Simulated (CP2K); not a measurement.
# [SiCl3]+ (SMILES Cl[Si+](Cl)Cl): GFN2-xTB

Aim: the energy change on altering one bond length of [SiCl3]+ at GFN2-xTB, from 2 runs. 

The results are computed with CP2K 2026.2.

4 further runs of the same task are left out: 1 that didn't finish, 3 set aside as unsound or not needed. Runs told in other sessions of the task aren't counted.

**1. Starting point**

[SiCl3]+ has 4 atoms, charge +1, and is taken as a singlet. SMILES: `Cl[Si+](Cl)Cl`. Geometry: relaxed at PBE0-D4/def2-TZVP.

Bond lengths: Cl1–Si2 1.947 Å, Si2–Cl3 1.947 Å, Si2–Cl4 1.947 Å. Angles: Cl1–Si2–Cl3 120.0°, Cl1–Si2–Cl4 120.0°, Cl3–Si2–Cl4 120.0°.

**2. A single-point energy at GFN2-xTB**

Input file molecule.pdb:

```
HETATM    1 Cl   MOL A   1      -1.556  -0.622   0.991  1.00  0.00          CL
HETATM    2 Si   MOL A   1       0.000   0.000   0.000  1.00  0.00          SI
HETATM    3 Cl   MOL A   1       1.772  -0.670   0.450  1.00  0.00          CL
HETATM    4 Cl   MOL A   1      -0.216   1.292  -1.440  1.00  0.00          CL
END
```

Input file qs.inp:

```
&GLOBAL
 PROJECT_NAME qs
 RUN_TYPE ENERGY
 PRINT_LEVEL MEDIUM
&END GLOBAL

&FORCE_EVAL
 METHOD Quickstep
 &DFT
  CHARGE 1
  &QS
   METHOD XTB
   EPS_DEFAULT 1.0E-10
   &XTB
    GFN_TYPE TBLITE
    &TBLITE
     METHOD GFN2
    &END TBLITE
    CHECK_ATOMIC_CHARGES F
   &END XTB
  &END QS
  &POISSON
   PERIODIC NONE
   POISSON_SOLVER ANALYTIC
  &END POISSON
  &SCF
   SCF_GUESS ATOMIC
   EPS_SCF 1.0E-07
   MAX_SCF 150
   ADDED_MOS 4
   &DIAGONALIZATION
    ALGORITHM STANDARD
   &END DIAGONALIZATION
   &MIXING
    METHOD DIRECT_P_MIXING
    ALPHA 0.4
   &END MIXING
  &END SCF
  &PRINT
   &MOMENTS
    PERIODIC F
    REFERENCE COM
    MAX_MOMENT 1
   &END MOMENTS
   &MO ON
    ENERGIES T
    OCCUPATION_NUMBERS T
    NDIGITS 6
    &EACH
     QS_SCF 0
    &END EACH
    ADD_LAST NUMERIC
   &END MO
   &HIRSHFELD OFF
   &END HIRSHFELD
  &END PRINT
 &END DFT
 &SUBSYS
  &CELL
   ABC 11.3 10 10.4
   PERIODIC NONE
  &END CELL
  &TOPOLOGY
   COORD_FILE_NAME molecule.pdb
   COORD_FILE_FORMAT PDB
   CONN_FILE_FORMAT OFF
   &CENTER_COORDINATES
   &END CENTER_COORDINATES
  &END TOPOLOGY
 &END SUBSYS
&END FORCE_EVAL
```

Run with:

```sh
$ OMP_NUM_THREADS=1 cp2k.psmp -i qs.inp -o qs.out
```

Output:

```text
CP2K| version string:                                       CP2K version 2026.2
[...]
 GLOBAL| Method name                                                        CP2K
[...]
 GLOBAL| Run type                                                         ENERGY
[...]
                             - Atoms:                                          4
[...]
                             - Spherical basis functions:                     36
[...]
 Number of electrons:                                                         24
[...]
  *** SCF run converged in    26 steps ***
[...]
  Fermi energy:                                                -0.50870028687344
[...]
 TB_DIPOLE| Moment [Debye]         -0.00154547       0.00178724      -0.00224515
 TB_DIPOLE| Derivative [a.u.]       0.00000000       0.00000000       0.00000000
[...]
 ENERGY| Total FORCE_EVAL ( QS ) energy [hartree]            -15.041977880649652
[...]
```

It took 0.26 s on 1 thread of Arm Neoverse V2, shared host.

**3. The distorted shape, same level**

Input file molecule.pdb:

```
HETATM    1 Cl   MOL A   1      -1.524  -0.816   1.207  1.00  0.00          CL
HETATM    2 Si   MOL A   1       0.032  -0.194   0.216  1.00  0.00          SI
HETATM    3 Cl   MOL A   1       1.804  -0.863   0.666  1.00  0.00          CL
HETATM    4 Cl   MOL A   1      -0.216   1.292  -1.440  1.00  0.00          CL
END
```

Input file molecule.inp:

```
&GLOBAL
   PROJECT_NAME molecule
   RUN_TYPE ENERGY
   PRINT_LEVEL MEDIUM
&END GLOBAL

&FORCE_EVAL
   METHOD QUICKSTEP
   &DFT
      CHARGE 1
      &QS
         METHOD XTB
         EPS_DEFAULT 1.0E-10
         &XTB
            GFN_TYPE TBLITE
            &TBLITE
               METHOD GFN2
            &END TBLITE
            CHECK_ATOMIC_CHARGES F
         &END XTB
      &END QS
      &POISSON
         PERIODIC NONE
         POISSON_SOLVER ANALYTIC
      &END POISSON
      &SCF
         SCF_GUESS ATOMIC
         EPS_SCF 1.0E-07
         MAX_SCF 150
         ADDED_MOS 4
         &DIAGONALIZATION
            ALGORITHM STANDARD
         &END DIAGONALIZATION
         &MIXING
            METHOD DIRECT_P_MIXING
            ALPHA 0.4
         &END MIXING
      &END SCF
      &PRINT
         &MOMENTS
            PERIODIC F
            REFERENCE COM
            MAX_MOMENT 1
         &END MOMENTS
         &MO ON
            ENERGIES T
            OCCUPATION_NUMBERS T
            NDIGITS 6
            &EACH
               QS_SCF 0
            &END EACH
            ADD_LAST NUMERIC
         &END MO
         &HIRSHFELD OFF
         &END HIRSHFELD
      &END PRINT
   &END DFT
   &SUBSYS
      &CELL
         ABC 11.3 10.2 10.6
         PERIODIC NONE
      &END CELL
      &TOPOLOGY
         COORD_FILE_NAME molecule.pdb
         COORD_FILE_FORMAT PDB
         CONN_FILE_FORMAT OFF
         &CENTER_COORDINATES
         &END CENTER_COORDINATES
      &END TOPOLOGY
   &END SUBSYS
&END FORCE_EVAL
```

Run with:

```sh
$ OMP_NUM_THREADS=1 cp2k.psmp molecule.inp > molecule.out
```

Output:

```text
CP2K| version string:                                       CP2K version 2026.2
[...]
 GLOBAL| Method name                                                        CP2K
[...]
 GLOBAL| Run type                                                         ENERGY
[...]
                             - Atoms:                                          4
[...]
                             - Spherical basis functions:                     36
[...]
 Number of electrons:                                                         24
[...]
  *** SCF run converged in    30 steps ***
[...]
  Fermi energy:                                                -0.52333549238207
[...]
 TB_DIPOLE| Moment [Debye]          0.19657887      -1.17948507       1.31375936
 TB_DIPOLE| Derivative [a.u.]       0.00000000       0.00000000       0.00000000
[...]
 ENERGY| Total FORCE_EVAL ( QS ) energy [hartree]            -15.020141868923316
[...]
```

It took 0.26 s on 1 thread of Arm Neoverse V2, shared host.

**4. Results**

At GFN2-xTB:

| quantity | value |
| --- | --- |
| first shape: total energy | -15.04198 Eh |
| first shape: HOMO energy | -17.66 eV |
| first shape: LUMO energy | -12.95 eV |
| first shape: HOMO–LUMO gap | 4.71 eV |
| first shape: dispersion energy | -10.77 kJ/mol |
| distorted shape: total energy | -15.02014 Eh |
| distorted shape: HOMO energy | -17.10 eV |
| distorted shape: LUMO energy | -13.34 eV |
| distorted shape: HOMO–LUMO gap | 3.76 eV |
| distorted shape: dispersion energy | -10.51 kJ/mol |
| energy change with the Si2–Cl4 bond stretched from 1.947 to 2.239 Å | 0.594 eV |

In words: With the Si2–Cl4 bond stretched from 1.947 to 2.239 Å the energy rises by 0.59 eV (57.3 kJ/mol). The first shape isn't relaxed at this level, so the change isn't measured from a minimum.
